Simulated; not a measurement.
# Zn2Ge: the cost of one run

Computed with an electronic-structure code (DFT PBE, scalar-relativistic, plane waves, PAW, unless a step's input says otherwise).

### Step 1. Starting point

It takes space group Fd-3m (No. 227, cubic). The conventional cell has a = 7.181 Å, b = 7.181 Å, c = 7.181 Å, α = 90.00°, β = 90.00°, γ = 90.00°. Around Zn (site symmetry -3m) lie 6 Zn at 2.54 Å. Ge (site symmetry -43m) is surrounded by 12 Zn at 2.98 Å and 4 Ge at 3.11 Å.

As a file:

```xyz
6
Lattice="0.0000 3.5905 3.5905 3.5905 0.0000 3.5905 3.5905 3.5905 0.0000" Properties=species:S:1:pos:R:3 pbc="T T T"
Zn    4.4882    4.4882    4.4882
Zn    4.4882    2.6929    2.6929
Zn    2.6929    2.6929    4.4882
Zn    2.6929    4.4882    2.6929
Ge    0.0000    0.0000    0.0000
Ge    1.7953    1.7953    1.7953
```

This is candidate A: cubic Laves (C15) type (Fd-3m, No. 227).

(A quick probe on a coarse mesh, which set the mesh and smearing, is not shown.)

### Step 3. Coarse relaxation (candidate A)

Contents of input.yaml:

```yaml
crystal:
  lattice:
    - [0.0, 3.5905397078, 3.5905397078]
    - [3.5905397078, 0.0, 3.5905397078]
    - [3.5905397078, 3.5905397078, 0.0]
  atoms:
    - { symbol: Zn, position: [0.625, 0.625, 0.625] }
    - { symbol: Zn, position: [0.125, 0.625, 0.625] }
    - { symbol: Zn, position: [0.625, 0.625, 0.125] }
    - { symbol: Zn, position: [0.625, 0.125, 0.625] }
    - { symbol: Ge, position: [0.0, 0.0, 0.0] }
    - { symbol: Ge, position: [0.25, 0.25, 0.25] }
basis:
  ecutwfc: 420
kpoints:
  mp_grid: { grid: [4, 4, 4] }
hamiltonian:
  xc: pbe
scf:
  occupations: { method: gaussian, width: 0.1 }
  lower_state_search: "off"
output:
  forces: true
  stress: true
  eigenvalues: true
relax:
  adjacent_minimum: "off"
  f_tol: 0.04
  max_steps: 70
  cell: { stress_tol: 0.4 }
```

Started as:

```console
$ dft run input.yaml --threads 1 --pin off --max-ram 2560MiB --backend cpu --events-out ev --progress --plain --runs-dir out
```

Q: Estimate wall time and peak memory on 1 thread of Arm Neoverse V2, shared host.

About 12 s, with a peak of 0.37 GiB.
